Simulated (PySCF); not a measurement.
# One shape, several levels: C2H6AuN (SMILES C[N](C)[Au])

We compute a comparison of 6 runs (HF/def2-SVP, PBE0/def2-SVP, TPSS/def2-SVP, PBE0/def2-TZVP, SVWN5/def2-TZVP, MP2/def2-TZVP) of C2H6AuN. 

Program for the calculation: PySCF 2.14.0.

## Step 1: The structure to begin with

C2H6AuN has 10 atoms, charge 0, and is taken as a singlet. SMILES: `C[N](C)[Au]`. The coordinates come from a PBE0-D4/def2-TZVP relaxation.

Bond lengths: C1–N2 1.447 Å, N2–C3 1.447 Å, N2–Au4 1.994 Å, C1–H5 1.090 Å, C1–H6 1.100 Å, C1–H7 1.100 Å, C3–H8 1.090 Å, C3–H9 1.100 Å, C3–H10 1.100 Å. Some angles: C1–N2–C3 110.4°, C1–N2–Au4 111.4°, C3–N2–Au4 111.4°, N2–C1–H5 110.7°, N2–C1–H6 114.7°, N2–C1–H7 107.3°, N2–C3–H8 110.7°, N2–C3–H9 114.7°, N2–C3–H10 107.3°, H5–C1–H6 108.9°.

## Step 2: Energy and gradient at HF/def2-SVP (core potential) (run 1)

mol.xyz reads:

```xyz
10
C2H6AuN
C     -0.193300     1.014000    -0.612700
N     -0.295600    -0.420200    -0.448100
C      0.590800    -0.872900     0.602400
Au    -2.177500    -0.981400    -0.105200
H     -0.863800     1.359800    -1.399700
H     -0.384800     1.596500     0.301000
H      0.837500     1.234700    -0.927600
H      0.512700    -1.952400     0.733200
H      0.437900    -0.383300     1.576000
H      1.619100    -0.646000     0.283600
```

input.py reads:

```python
from pyscf import gto

mol = gto.M(
    atom='mol.xyz',
    charge=0,
    spin=0,
    ecp={'Au': 'def2-svp'},
    verbose=4,
    max_memory=1860,
    basis='def2-svp',
)

mf = mol.RHF()
mf.conv_tol = 1e-10
mf.kernel()
if not mf.converged:
    mf = mf.newton().run(mf.mo_coeff, mf.mo_occ)

energy = mf.e_tot
print('E(%s) = %.9f' % ('HF', energy))
grad = mf.nuc_grad_method().kernel()
mf.analyze()
```

Command:

```
OMP_NUM_THREADS=1 python input.py
```

Output:

```text
PySCF version 2.14.0

[... 108 lines left out ...]
MO #9   energy= -0.922747071646908 occ= 2
[... 18 lines left out ...]
MO #28  energy= 0.256580068098106  occ= 0
[... 18 lines left out ...]
MO #47  energy= 0.894882429091013  occ= 0
[... 18 lines left out ...]
MO #66  energy= 1.82359854743825   occ= 0
[... 18 lines left out ...]
MO #85  energy= 2.34420683566166   occ= 0
[... 18 lines left out ...]
MO #104 energy= 202.718932242952   occ= 0
[... 117 lines left out ...]
Dipole moment(X, Y, Z, Debye): -2.32764, -0.30120,  1.03379
```

It took 39 s on 1 thread of Intel Xeon at 2.50GHz (Skylake/Cascade Lake), shared host; peak memory 0.23 GiB.

## Step 3: Energy and gradient at PBE0/def2-SVP (core potential) (run 2)

calc.py reads:

```python
import pyscf.grad
from pyscf import gto, dft

molecule = gto.Mole()
molecule.atom = '''
C       -0.193300       1.014000      -0.612700
N       -0.295600      -0.420200      -0.448100
C        0.590800      -0.872900       0.602400
Au      -2.177500      -0.981400      -0.105200
H       -0.863800       1.359800      -1.399700
H       -0.384800       1.596500       0.301000
H        0.837500       1.234700      -0.927600
H        0.512700      -1.952400       0.733200
H        0.437900      -0.383300       1.576000
H        1.619100      -0.646000       0.283600
'''
molecule.max_memory = 1860
molecule.basis = 'def2-svp'
molecule.verbose = 3
molecule.ecp = {'Au': 'def2-svp'}
molecule.build()

mf = dft.RKS(molecule, xc='pbe0')
mf.conv_tol = 1e-10
mf.grids.level = 5
mf.kernel()
if not mf.converged:
    mf = mf.newton().run(mf.mo_coeff, mf.mo_occ)

e_tot = mf.e_tot
print('Final energy', e_tot)
grad = mf.Gradients().kernel()
mf.analyze()
```

Command:

```
OMP_NUM_THREADS=1 python calc.py
```

Output:

```text
converged SCF energy = -269.991030844364
[... 23 lines left out ...]
MO #14  energy= -0.400495254087136 occ= 2
[... 17 lines left out ...]
MO #32  energy= 0.17812478739154   occ= 0
[... 17 lines left out ...]
MO #50  energy= 0.700725863033352  occ= 0
[... 17 lines left out ...]
MO #68  energy= 1.55739362263572   occ= 0
[... 17 lines left out ...]
MO #86  energy= 2.19857418669724   occ= 0
[... 17 lines left out ...]
MO #104 energy= 202.515131001793   occ= 0
[... 11 lines left out ...]
Dipole moment(X, Y, Z, Debye): -0.25513,  0.37582,  0.74788
```

Wall time 1.9 min (1 thread of Intel Xeon at 2.50GHz (Skylake/Cascade Lake), shared host); peak memory 1 GiB.

Runs 3 to 5 aren't shown in full; the table further down has their settings and results.

## Step 4: Energy and forces at MP2/def2-TZVP (core potential) (run 6)

calc.py reads:

```python
from pyscf import gto, mp

mol = gto.M(
    atom='''
C     -0.365284     1.916182    -1.157835
N     -0.558603    -0.794063    -0.846786
C      1.116450    -1.649542     1.138371
Au    -4.114879    -1.854577    -0.198799
H     -1.632345     2.569650    -2.645050
H     -0.727167     3.016948     0.568808
H      1.582646     2.333245    -1.752910
H      0.968863    -3.689501     1.385547
H      0.827511    -0.724332     2.978208
H      3.059656    -1.220763     0.535926
''',
    unit='bohr',
    basis='def2-tzvp',
    max_memory=1860,
    verbose=3,
    ecp={'Au': 'def2-svp'},
)

mf = mol.RHF()
mf.conv_tol = 1e-10
mf.kernel()
if not mf.converged:
    mf = mf.newton().run(mf.mo_coeff, mf.mo_occ)

pt = mp.MP2(mf, frozen=3).run()
e_tot = pt.e_tot
print('Final energy', e_tot)
grad = pt.nuc_grad_method().kernel()
mf.analyze()
```

Command:

```
OMP_NUM_THREADS=1 python calc.py
```

Output:

```text
converged SCF energy = -268.453401353131
[... 35 lines left out ...]
MO #24  energy= 0.081135944185358  occ= 0
[... 28 lines left out ...]
MO #53  energy= 0.688459875633311  occ= 0
[... 28 lines left out ...]
MO #82  energy= 1.81494299859578   occ= 0
[... 28 lines left out ...]
MO #111 energy= 2.70471432711582   occ= 0
[... 28 lines left out ...]
MO #140 energy= 3.98393839438741   occ= 0
[... 28 lines left out ...]
MO #169 energy= 205.340372346441   occ= 0
[... 11 lines left out ...]
Dipole moment(X, Y, Z, Debye): -2.38773, -0.37397,  0.95956
```

Wall time 3.7 min (1 thread of Intel Xeon at 2.50GHz (Skylake/Cascade Lake), shared host); peak memory 1.9 GiB.

## Step 5: Overview of the runs

| run | level | integration grid | frozen core orbitals | energy (Eh) | dipole moment (D) of the reference | HOMO energy (eV) | LUMO energy (eV) | wall time |
| --- | --- | --- | --- | --- | --- | --- | --- | --- |
| 1 | HF/def2-SVP (core potential) | – | – | -268.298865 | 2.56 | -8.23 | 0.37 | 39 s |
| 2 | PBE0/def2-SVP (core potential) | 5 | – | -269.991031 | 0.88 | -5.91 | -2.47 | 1.9 min |
| 3 | TPSS/def2-SVP (core potential) | 5 | – | -270.161752 | 0.91 | -4.86 | -3.14 | 2.4 min |
| 4 | PBE0/def2-TZVP (core potential) | 5 | – | -270.145379 | 0.84 | -5.99 | -2.57 | 4.1 min |
| 5 | SVWN5/def2-TZVP (core potential) | 5 | – | -268.933050 | 1.12 | -5.13 | -3.72 | 3.3 min |
| 6 | MP2/def2-TZVP (core potential) | – | 3 | -269.451633 | 2.60 | -8.25 | 0.26 | 3.7 min |

## Step 6: Outcome

```
                                          quantity          value
                               run 6: total energy  -269.45163 Eh
       run 6: dipole moment (Hartree–Fock density)         2.60 D
        run 6: HOMO energy (Hartree–Fock orbitals)       -8.25 eV
        run 6: LUMO energy (Hartree–Fock orbitals)        0.26 eV
      run 6: HOMO–LUMO gap (Hartree–Fock orbitals)        8.51 eV
run 6: correlation energy (3 core orbitals frozen)     -998.2 mEh
                   run 6: largest force on an atom     1.041 eV/Å
```

In words: Over runs 1, 2, 3, 4, 5 the dipole moment (its size) runs from 0.84 D (PBE0/def2-TZVP) to 2.56 D (HF/def2-SVP). The two ends differ in method and basis. Over runs 1, 2, 3, 4, 5 the HOMO–LUMO gap runs from 1.41 eV (SVWN5/def2-TZVP) to 8.60 eV (HF/def2-SVP). Totals of different functionals can't be ranked against each other. All runs together took 16 min, the longest 4.1 min.
